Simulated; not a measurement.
Consider the interaction energy of a dimer with the counterpoise correction of CH₂BN, SMILES B1C=N1 (the DFT code, driven from Python).

`dimer_ch2bn.py`
```python
"""Binding of a CH2BN dimer at a trial geometry."""

import dft as az

BASIS = "def2-SVPD"
XC = "B3LYP"
DISPERSION = "d4"

FIRST = [
    ("B", (-0.6211, -0.2157, -0.2284)),
    ("C", (0.6361, 0.2231, 0.2476)),
    ("N", (0.2911, -1.0957, 0.2353)),
    ("H", (-1.6602, 0.0791, -0.6954)),
    ("H", (1.354, 1.009, 0.441)),
]
SECOND = [
    ("B", (2.9527, 4.2054, -1.0461)),
    ("C", (2.4213, 3.6958, 0.1612)),
    ("N", (2.0245, 4.8954, -0.3506)),
    ("H", (3.686, 4.0412, -1.9517)),
    ("H", (2.3493, 2.9196, 0.9113)),
]

def energy(atoms, ghosts=()):
    molecule = az.Crystal.molecule()
    for symbol, xyz in atoms:
        molecule = molecule.atom(symbol, xyz)
    calc = (
        molecule.calculation()
        .basis(gaussian=BASIS)
        .functional(XC, dispersion=DISPERSION)
    )
    deck = calc.input()
    if ghosts:
        deck = deck.set(az.key.basis.gaussian.ghost_atoms, [{"symbol": s, "position_ang": list(xyz)} for s, xyz in ghosts])
    return az.Session.from_dict(deck).plan().execute().report["free_energy_ev"]

# monomers in their own basis and in the basis of the dimer
both = energy(FIRST + SECOND)
alone = energy(FIRST) + energy(SECOND)
ghosted = energy(FIRST, SECOND) + energy(SECOND, FIRST)
print(f"dimer {both:.6f} eV")
print(f"interaction, uncorrected   {(both - alone):8.3f} eV")
print(f"interaction, counterpoise  {(both - ghosted):8.3f} eV")
print(f"basis-set superposition    {(alone - ghosted):8.3f} eV")
```

How large is the interaction at this pose, and how much of it is basis-set superposition?

Uncorrected it is 0.018 eV, with the counterpoise correction 0.039 eV; the difference, 0.021 eV, is the superposition error. In this basis both values are repulsive.

The run itself:

```console
$ python dimer_ch2bn.py
dimer -6463.061920 eV
interaction, uncorrected      0.018 eV
interaction, counterpoise     0.039 eV
basis-set superposition       0.021 eV
```

Notes:
- Total energies depend on the basis set; only differences at equal settings carry meaning.
- The dimer is a generated trial pose of unrelaxed monomers, not a minimum, so the figure is no binding energy, and the basis set is small.
- b3lyp holds the VWN-RPA fit, as in Gaussian; the form of ORCA and Turbomole is b3lyp5.
- The whole script took 16 s on 1 thread of Arm Neoverse V1, with other jobs on the host, peak memory 0.29 GiB.
